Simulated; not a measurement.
# Li3Cr: a trial structure relaxed

Aim: relax Li3Cr from this start, BiF3 (D0_3) type (Fm-3m, No. 225), and see where it ends.

Program: an electronic-structure code. Level of theory: DFT PBE, scalar-relativistic, plane waves, PAW. These are calculated values, not measurements.

**1. The starting structure**

Symmetry: Fm-3m, No. 225, cubic system. Conventional cell: a = 6.034 Å, b = 6.034 Å, c = 6.034 Å, α = 90.00°, β = 90.00°, γ = 90.00°. Li (site symmetry m-3m) is surrounded by 8 Li at 2.61 Å. Li (site symmetry -43m) has 4 Li at 2.61 Å and 4 Cr at 2.61 Å as nearest neighbours. Cr (site symmetry m-3m) has 8 Li at 2.61 Å as nearest neighbours.

Structure file:

```xyz
4
Lattice="0.0000 3.0170 3.0170 3.0170 0.0000 3.0170 3.0170 3.0170 0.0000" Properties=species:S:1:pos:R:3 pbc="T T T"
Li    3.0170    3.0170    3.0170
Li    1.5085    1.5085    1.5085
Li    4.5256    4.5256    4.5256
Cr    0.0000    0.0000    0.0000
```

**2. A first look at the start**

input.yaml

```yaml
crystal:
  lattice:
    - [0.0, 3.0170462353, 3.0170462353]
    - [3.0170462353, 0.0, 3.0170462353]
    - [3.0170462353, 3.0170462353, 0.0]
  atoms:
    - { symbol: Li, position: [0.5, 0.5, 0.5] }
    - { symbol: Li, position: [0.25, 0.25, 0.25] }
    - { symbol: Li, position: [0.75, 0.75, 0.75] }
    - { symbol: Cr, position: [0.0, 0.0, 0.0], spin: 3.0 }
basis:
  ecutwfc: 420
kpoints:
  mp_grid: { grid: [6, 6, 6] }
hamiltonian:
  xc: pbe
scf:
  occupations: { method: gaussian, width: 0.1 }
  lower_state_search: "off"
output:
  forces: true
  stress: true
  eigenvalues: true
  populations: true
magnetization:
  spin_polarized: true
```

On the command line:

```
> dft run input.yaml --threads 1 --pin off --max-ram 2560MiB --backend cpu --events-out ev --progress --plain --runs-dir out
```

What it wrote (excerpt; [...] marks lines left out):

```text
[...]
SCF converged after 12 iterations
Magnetization: 4.2691 μB (13.6345 up, 9.3655 down)
Absolute magnetization: 4.3560 μB (∫|ρ↑−ρ↓|, with the PAW one-centre terms)
Spin contamination: 0.1798 ħ² per cell (⟨S²⟩ above its minimum at these occupations)
Per-site moments (μB) at R_I (Å): [(-0.02454375911089774, 1.077795957216826), (0.04113509128268745, 1.0777959572168263), (0.04113509128268697, 1.077795957216826), (3.669008167282544, 1.0777959572168263)]
Free energy (F): -3989.654354 eV
[...]
E sigma→0 (E₀):  -3989.651035 eV
Entropy (-TS):   -0.006638 eV (-1.659 meV/atom)
Fermi energy:    5.767564 eV
[...]
--- Forces (eV/Å), atoms counted from 1 ---
[...]
  atom   4  Cr    -0.00000000     0.00000000    -0.00000000
[...]
--- Stress (GPa, compression-positive) ---
       10.578030       0.000000       0.000000
       -0.000000      10.578030       0.000000
       -0.000000      -0.000000      10.578030
  P = ⅓ Tr σ = 10.5780 GPa (105.780 kbar)
--- Band table (eV; the first three rows and the last of 32) ---
  k-point 0 ↑: bands = ["-66.7092", "-39.6767", "-39.6149", "-39.5767", "-38.1011", "-38.1011", "-38.1011", "0.6203", "3.9702", "3.9702", "3.9702", "4.6119", "4.6119", "10.2714", "10.2714", "10.2714", "11.6978"]
[...]
--- Löwdin populations: 4 sites ---
  site symbol       q [e]    m [muB]
     0     Li      2.7726    -0.1280
     1     Li      2.8393    -0.0409
     2     Li      2.8393    -0.0409
     3     Cr     14.1851     4.4811
  spilling = 0.015815 (of n_electrons = 23.000000)
```

Run time: 2.9 s. Hardware: 1 thread of Arm Neoverse V1, shared host; peak memory 0.3 GiB.

Site by site:

| atom | moment in the atom's sphere (μB) | Löwdin electrons |
| --- | --- | --- |
| Li1 | -0.02 | 2.77 |
| Li2 | 0.04 | 2.84 |
| Li3 | 0.04 | 2.84 |
| Cr4 | 3.67 | 14.19 |

The Löwdin counts miss 0.36 of the 23 electrons, which the atomic orbitals do not span, so they are no charges.

Read-out: pressure 10.6 GPa, largest force 0.00 eV/Å, gap on this mesh none (metal). Stress or forces are large, so a loose relaxation on a coarse mesh comes first.

**3. Rough relaxation on the coarse mesh**

input.yaml: that of step 2 with these lines changed.

```diff
@@ -9,3 +9,3 @@
     - { symbol: Li, position: [0.75, 0.75, 0.75] }
-    - { symbol: Cr, position: [0.0, 0.0, 0.0], spin: 3.0 }
+    - { symbol: Cr, position: [0.0, 0.0, 0.0], spin: 4.04 }
 basis:
@@ -26 +26,6 @@
   spin_polarized: true
+relax:
+  adjacent_minimum: "off"
+  f_tol: 0.04
+  max_steps: 70
+  cell: { stress_tol: 0.4 }
```

On the command line:

```
> dft run input.yaml --threads 1 --pin off --max-ram 2560MiB --backend cpu --events-out ev --progress --plain --runs-dir out
```

What it wrote:

```text
Warning: RAYON_NUM_THREADS=1 ignored (pool sized by the plan → 1); use --threads N
Engine: dft, aarch64-unknown-linux-gnu
Pseudopotentials: kind: paw
Pseudopotential: Li, paw, valence charge 3, recommended cutoff 420 eV (normal), Li.paw
Pseudopotential: Cr, paw, valence charge 14, recommended cutoff 420 eV (normal), Cr.paw
Functional definition: PBE
  parameter kappa = 0.804
  parameter beta = 0.06672455060314922
  exchange = pbe_x(kappa = kappa, mu = beta*pi^2/3)
  correlation = pbe_c(beta = beta)
Crystal: 4 atoms, lattice volume = 54.926 Å³
Basis set: ecut = 420 eV, 1067 PW (Γ), exchange–correlation on 60×60×60 points (8 copies of the dense FFT grid, shifted against one another)
Bands: 18, of which v1, the nominal top of the filled ones, is band 12 counted from 1 (11 counted from 0)
Symmetry: 48 space group operations
Space group: Fm-3m (ITA 225), of the structure as read, at distance tolerance 3.8e-5 Å
Magnetic group: BNS 225.116 (UNI 1618), of the structure as read, at distance tolerance 3.8e-5 Å
k-points: 16 of 216
Non-local potential: Li, projectors of the file, l = 0: 3, l = 1: 2, l = 2: 1
Non-local potential: Cr, projectors of the file, l = 0: 3, l = 1: 2, l = 2: 3, l = 3: 1
PAW form: soft (Blöchl's): semilocal exchange-correlation on the pseudo side does not see the compensation charge
PAW one-centre angular grid: Li, 110 points (default); XC on 64 Gauss nodes
PAW one-centre angular grid: Cr, 590 points (default); XC on 64 Gauss nodes
Initial density: superposition of atomic densities (chi_scale 0.1, normalization cell, long waves kept (reshape's long-wave potential 0.00 eV rms))
Starting moments: Σ|m| = 4.04 μB on 1 of 4 sites
Initial wavefunctions: pseudopotential atomic-orbital guess
Functional: x = pbe(κ = 0.804, μ = 0.2195149727645171), c = pbe(β = 0.06672455060314922)
SCF iter   1: F=—  HF=-3993.602277 eV  |F-HF|=—  |Δ(HF+E_count)|=         —  Δρ=2.07e-1 (↑2.07e-1 ↓3.72e-2)  dr2=4.35e1  dr2_m=4.28e0  M=1.584 μB ∫|m|=1.781 μB  β_m=0.30  ethr=3.10e-3  ⟨swp⟩=3.4  Hψ=2238  notcnv=0
preconditioner: auto → Kerker (q_TF=auto, 2.360 Å⁻¹)  [metal: Δε(μ)=0.009 eV  Ē_g=5.261 eV  σ=0.100 eV  W_gap=0.05  n_scr=14 (ndim 8)  ℏωp=15.0 eV  f_vac=0.000  D(μ)=4.28/eV (n_scr^D=58)]
spin=Collinear: Kerker preconditioning applied to the charge; magnetization (m = ρ↑ − ρ↓) channel mixes plain (no charge-response kernel on spin).
SCF iter   2: F=—  HF=-3990.390503 eV  |F-HF|=—  |Δ(HF+E_count)|=    3.21e0  Δρ=7.98e-2 (↑7.98e-2 ↓2.15e-2)  dr2=3.68e0  dr2_m=4.86e-1  M=4.255 μB ∫|m|=4.358 μB  β_m=0.30  ethr=3.10e-3  ⟨swp⟩=3.1  Hψ=1577  notcnv=0  defer=41
SCF iter   3: F=—  HF=-3989.694100 eV  |F-HF|=—  |Δ(HF+E_count)|=   6.96e-1  Δρ=2.25e-2 (↑2.25e-2 ↓9.89e-3)  dr2=1.68e-1  dr2_m=5.72e-2  M=4.255 μB ∫|m|=4.304 μB  β_m=0.30  ethr=3.10e-3  ⟨swp⟩=2.2  Hψ=1156  notcnv=0  defer=38
Mixer restart at iter 3: flushing history
spin-set hold released at iteration 3 (the charge has settled, or the pull on large starting moments outlasts its swing): the magnetisation degrees of freedom join the quasi-Newton model from the next iteration; the mixer history was flushed
SCF iter   4: F=—  HF=-3989.655937 eV  |F-HF|=—  |Δ(HF+E_count)|=   3.82e-2  Δρ=8.65e-3 (↑8.65e-3 ↓7.26e-3)  dr2=8.70e-2  dr2_m=9.17e-3  M=4.242 μB ∫|m|=4.286 μB  β_m=0.39  ethr=7.31e-4  ⟨swp⟩=2.5  Hψ=997  notcnv=0  defer=38
SCF iter   5: F=—  HF=-3989.647583 eV  |F-HF|=—  |Δ(HF+E_count)|=   8.35e-3  Δρ=7.51e-3 (↑7.51e-3 ↓4.37e-3)  dr2=2.49e-2  dr2_m=7.99e-3  M=4.261 μB ∫|m|=4.320 μB  β_m=0.55  ethr=3.78e-4  ⟨swp⟩=2.2  Hψ=788  notcnv=0  defer=38
SCF iter   6: F=—  HF=-3989.654080 eV  |F-HF|=—  |Δ(HF+E_count)|=   6.50e-3  Δρ=2.74e-3 (↑2.74e-3 ↓8.62e-4)  dr2=3.84e-3  dr2_m=9.74e-4  M=4.275 μB ∫|m|=4.352 μB  β_m=0.78  ethr=1.08e-4  ⟨swp⟩=2.0  Hψ=951  notcnv=0  defer=38
SCF iter   7: F=—  HF=-3989.654317 eV  |F-HF|=—  |Δ(HF+E_count)|=   2.37e-4  Δρ=2.75e-4 (↑2.75e-4 ↓1.97e-4)  dr2=1.08e-4  dr2_m=6.93e-6  M=4.270 μB ∫|m|=4.353 μB  β_m=0.89  ethr=1.67e-5  ⟨swp⟩=2.1  Hψ=721  notcnv=0  defer=38
SCF iter   8: F=—  HF=-3989.654355 eV  |F-HF|=—  |Δ(HF+E_count)|=   3.80e-5  Δρ=1.59e-4 (↑1.59e-4 ↓8.96e-5)  dr2=3.96e-5  dr2_m=1.72e-6  M=4.269 μB ∫|m|=4.354 μB  β_m=0.94  ethr=4.69e-7  ⟨swp⟩=2.4  Hψ=713  notcnv=0  defer=38
SCF iter   9: F=—  HF=-3989.654354 eV  |F-HF|=—  |Δ(HF+E_count)|=   1.37e-6  Δρ=4.39e-5 (↑4.39e-5 ↓1.29e-5)  dr2=1.80e-6  dr2_m=1.53e-7  M=4.269 μB ∫|m|=4.355 μB  β_m=0.97  ethr=1.72e-7  ⟨swp⟩=2.0  Hψ=694  notcnv=0  defer=38
iter 10 did not close the SCF: its close was put off until two iterations running show no level that it waits for move by more than its bar (scf_convergence_deferred on its scf_iter line)
SCF iter  10: F=-3989.654354 eV  HF=-3989.654354 eV  |F-HF|=2.02e-8  |Δ(HF+E_count)|=   1.82e-7  Δρ=5.64e-6 (↑5.64e-6 ↓2.96e-6)  dr2=4.14e-8  dr2_m=3.60e-9  M=4.269 μB ∫|m|=4.355 μB  β_m=0.99  ethr=4.35e-10  ⟨swp⟩=5.0  Hψ=2171  notcnv=0
iter 11 did not close the SCF: its close was put off until two iterations running show no level that it waits for move by more than its bar (scf_convergence_deferred on its scf_iter line)
SCF iter  11: F=-3989.654354 eV  HF=-3989.654354 eV  |F-HF|=2.43e-9  |Δ(HF+E_count)|=   7.80e-9  Δρ=1.62e-6 (↑1.62e-6 ↓7.18e-7)  dr2=3.64e-9  dr2_m=2.32e-10  M=4.269 μB ∫|m|=4.355 μB  β_m=0.99  ethr=1.80e-10  ⟨swp⟩=1.8  Hψ=1484  notcnv=0
SCF iter  12: F=-3989.654354 eV  HF=-3989.654354 eV  |F-HF|=3.68e-11  |Δ(HF+E_count)|=  8.61e-10  Δρ=1.91e-7 (↑1.91e-7 ↓1.20e-7)  dr2=6.23e-11  dr2_m=2.91e-12  M=4.269 μB ∫|m|=4.355 μB  ethr=1.58e-11  ⟨swp⟩=1.0  Hψ=1389  notcnv=0
SCF 1 converged in 12 iterations: F = -3989.654354 eV  dr2 = 6.23e-11
relax step   1: F+E_penalty+E_count = -3989.65435371 eV  Δ(F+E_penalty+E_count) = +0.000e0 eV  max|allowed force component| = 3.180e-18 eV/Å  Δτ_max = 0.0000 Å  P = +10.578 GPa  Ω = 54.926 Å³  (12 SCF iters, dr2 threshold 1.00e-7 eV, accepted)
[... 21 lines left out ...]
relax step   2: F+E_penalty+E_count = -3990.02258555 eV  Δ(F+E_penalty+E_count) = -3.682e-1 eV  max|allowed force component| = 1.446e-17 eV/Å  Δτ_max = 0.0000 Å  P = +4.078 GPa  Ω = 63.357 Å³  energy of the carried Pulay correction = -6.581e-4 eV  (10 SCF iters, dr2 threshold 4.00e-7 eV, accepted)
[... 17 lines left out ...]
relax step   3: F+E_penalty+E_count = -3990.12092205 eV  Δ(F+E_penalty+E_count) = -9.834e-2 eV  max|allowed force component| = 1.865e-17 eV/Å  Δτ_max = 0.0000 Å  P = +0.769 GPa  Ω = 70.085 Å³  energy of the carried Pulay correction = -1.120e-3 eV  (9 SCF iters, dr2 threshold 4.00e-7 eV, accepted)
[... 13 lines left out ...]
relax step   4: F+E_penalty+E_count = -3990.12509045 eV  Δ(F+E_penalty+E_count) = -4.168e-3 eV  max|allowed force component| = 1.836e-17 eV/Å  Δτ_max = 0.0000 Å  P = +0.011 GPa  Ω = 71.858 Å³  energy of the carried Pulay correction = -1.234e-3 eV  (7 SCF iters, dr2 threshold 4.00e-7 eV, accepted)
[... 13 lines left out ...]
relax step   5: F+E_penalty+E_count = -3990.14475311 eV  Δ(F+E_penalty+E_count) = -1.966e-2 eV  max|allowed force component| = 1.735e-17 eV/Å  Δτ_max = 0.0000 Å  P = +0.598 GPa  Ω = 71.858 Å³  stress off target by 5.98e-1 GPa  SCF on the basis re-selected at this cell (its energy is not comparable with the rows above)  (7 SCF iters)
[... 14 lines left out ...]
relax step   6: F+E_penalty+E_count = -3990.14792567 eV  Δ(F+E_penalty+E_count) = -3.173e-3 eV  max|allowed force component| = 3.339e-17 eV/Å  Δτ_max = 0.0000 Å  P = +0.139 GPa  Ω = 73.303 Å³  energy of the carried Pulay correction = -1.227e-4 eV  (7 SCF iters, dr2 threshold 4.00e-7 eV, accepted)
[... 10 lines left out ...]
relax step   7: F+E_penalty+E_count = -3990.14803991 eV  Δ(F+E_penalty+E_count) = -1.142e-4 eV  max|allowed force component| = 2.891e-17 eV/Å  Δτ_max = 0.0000 Å  P = +0.137 GPa  Ω = 73.303 Å³  stress off target by 1.37e-1 GPa  SCF on the basis re-selected at this cell (its energy is not comparable with the rows above)  (6 SCF iters)
basis re-selected at this cell: Δ(F+E_penalty+E_count) = -1.142e-4 eV, ΔP = -0.002 GPa vs the last step (what re-selecting the basis moved, of the pressure what is left beyond the Pulay correction that the steps carried, after the strain that the cell walked since its last selection, with what the two solves' SCF thresholds leave and, on support functions, any second-order correction that the steps lacked; it is no measure of the basis error at this ecutwfc). This SCF's stress stands 1.37e-1 GPa from its target on what of the cell is left free (relax.cell.stress_tol is 4.00e-1 GPa) and its largest allowed force component is 2.89e-17 eV/Å (relax.f_tol is 4.00e-2 eV/Å): within both
SCF converged after 6 iterations
Magnetization: 4.6741 μB (13.8370 up, 9.1630 down)
Absolute magnetization: 4.7325 μB (∫|ρ↑−ρ↓|, with the PAW one-centre terms)
Spin contamination: 0.1376 ħ² per cell (⟨S²⟩ above its minimum at these occupations)
Per-site moments (μB) at R_I (Å): [(-0.01944872071317841, 1.186636274907095), (0.0476871086306917, 1.186636274907095), (0.04768710863069152, 1.186636274907095), (4.04677513064884, 1.186636274907095)]
Free energy (F): -3990.148040 eV
Harris-Foulkes:  -3990.148040 eV  (|F-HF|=9.09e-11)
Internal energy: -3990.137339 eV  (E = F + TS)
E sigma→0 (E₀):  -3990.142689 eV
Entropy (-TS):   -0.010701 eV (-2.675 meV/atom)
Fermi energy:    3.758943 eV
--- Per-component energies (eV) ---
  E_band       = -594.961680
  E_kinetic    = 405.325398
  E_local      = -2603.670458  (includes V_loc(G=0)·N_el)
  E_nonlocal   = -12.092006
  E_hartree    = 1058.111118
  E_xc         = -167.141380
  E_vxc        = -213.259156  (∫ρ·V_xc dr)
  E_paw        = -1264.861445  (= ΣΔE_a)
  E_vpaw       = -287.487626  (= ΣTr[D̂ρ^β])
  E_aug_tail   = 0.000424  (compensation charges beyond the density's cutoff)
  E_ewald      = -1405.808991
  E_smearing   = -0.010701  (= −TS)
  E_closure    = -0.000000  (closes the sum)
  Σ components = -3990.148040   (vs F -3990.148040, Δ=0.00e0)
--- Forces (eV/Å), atoms counted from 1 ---
  atom   1  Li     0.00000000     0.00000000     0.00000000
  atom   2  Li     0.00000000     0.00000000     0.00000000
  atom   3  Li    -0.00000000    -0.00000000    -0.00000000
  atom   4  Cr    -0.00000000     0.00000000     0.00000000
  max |Σ_I F_I| component: 4.63e-18 eV/Å
--- Stress (GPa, compression-positive) ---
        0.137451       0.000000       0.000000
        0.000000       0.137451       0.000000
        0.000000       0.000000       0.137451
  P = ⅓ Tr σ = 0.1375 GPa (1.375 kbar)
--- Band table (eV; the first three rows and the last of 32) ---
  k-point 0 ↑: bands = ["-68.6893", "-42.2784", "-42.1672", "-42.1624", "-40.0796", "-40.0796", "-40.0796", "-0.9251", "2.2587", "2.2587", "2.2587", "2.6768", "2.6768", "7.4071", "7.4071", "7.4071", "8.5431", "8.5431"]
  k-point 1 ↑: bands = ["-68.6893", "-42.2779", "-42.1673", "-42.1629", "-40.0796", "-40.0796", "-40.0796", "-0.6968", "2.2245", "2.3007", "2.3007", "2.6473", "2.6473", "5.5475", "6.9746", "6.9746", "8.9746", "8.9746"]
  k-point 2 ↑: bands = ["-68.6893", "-42.2769", "-42.1671", "-42.1643", "-40.0797", "-40.0797", "-40.0796", "-0.0506", "2.0987", "2.3112", "2.3112", "2.6849", "2.6849", "3.6083", "6.5538", "6.5538", "8.0019", "8.0019"]
  k-point 15 ↓: bands = ["-64.6967", "-42.3046", "-42.1630", "-42.1617", "-36.1339", "-36.1339", "-36.1338", "2.3353", "2.9880", "3.3036", "3.5688", "5.5885", "6.0164", "6.1133", "6.2212", "6.5830", "9.4901", "10.2589"]
--- Relaxed structure (5 steps of the walk, 5 accepted, 2 SCFs on fresh bases) ---
  F+E_penalty+E_count = -3990.14803991 eV   max|allowed force component| = 2.891e-17 eV/Å   (the final SCF, on the basis selected at the relaxed cell)
  cell:  # Å, volume = 73.3026 Å³
    - [-9.171669659212063e-34, 3.321720110292296, 3.321720110292296]
    - [3.321720110292296, 8.662132455922502e-34, 3.321720110292296]
    - [3.321720110292296, 3.321720110292296, 8.662132455922508e-34]
  atoms:
    - { symbol: Li, position: [0.49999999999999994, 0.49999999999999994, 0.49999999999999994] }
    - { symbol: Li, position: [0.24999999999999997, 0.24999999999999997, 0.24999999999999997] }
    - { symbol: Li, position: [0.7499999999999999, 0.7499999999999999, 0.7499999999999999] }
    - { symbol: Cr, position: [-2.4735835182606737e-33, 3.164817111746349e-33, 1.9650650003054223e-33] }
--- Löwdin populations: 4 sites ---
  site symbol       q [e]    m [muB]
     0     Li      2.8216    -0.1040
     1     Li      2.8527    -0.0222
     2     Li      2.8527    -0.0222
     3     Cr     14.1105     4.8000
  spilling = 0.015767 (of n_electrons = 23.000000)
```

It took 20 s on 1 thread of Arm Neoverse V1, shared host; peak memory 0.31 GiB.

Step by step:

| step | E - E(step 1) (eV/cell) | largest force component (eV/Å) | pressure (GPa) | volume (Å³) |
| --- | --- | --- | --- | --- |
| 1 | 0.0000 | 0.0000 | 10.58 | 54.93 |
| 2 | -0.3682 | 0.0000 | 4.08 | 63.36 |
| 3 | -0.4666 | 0.0000 | 0.77 | 70.09 |
| 4 | -0.4707 | 0.0000 | 0.01 | 71.86 |
| 5 | -0.4904 | 0.0000 | 0.60 | 71.86 |
| 6 | -0.4936 | 0.0000 | 0.14 | 73.30 |
| 7 | -0.4937 | 0.0000 | 0.14 | 73.30 |

Step 1 is the start. Steps 5, 7 each repeat the geometry before them on a plane-wave basis chosen anew, so the energy can jump there without any move.

Lengths and angles in the start's conventional setting:

|  | before | after | change |
| --- | --- | --- | --- |
| a (Å) | 6.034 | 6.643 | +10.1 % |
| b (Å) | 6.034 | 6.643 | +10.1 % |
| c (Å) | 6.034 | 6.643 | +10.1 % |
| volume (Å³/atom) | 13.73 | 18.33 | +33.5 % |
| shortest distance (Å) | 2.613 | 2.877 | +10.1 % |
| space group (0.01 Å) | Fm-3m | Fm-3m | same |

The run keeps the 48 symmetry operations of the start, so it could not have lowered the symmetry.

By site:

| atom | moment in the atom's sphere (μB) | Löwdin electrons |
| --- | --- | --- |
| Li1 | -0.02 | 2.82 |
| Li2 | 0.05 | 2.85 |
| Li3 | 0.05 | 2.85 |
| Cr4 | 4.05 | 14.11 |

The Löwdin counts miss 0.36 of the 23 electrons, which the atomic orbitals do not span, so they are no charges.

[end of part 1 of 3]
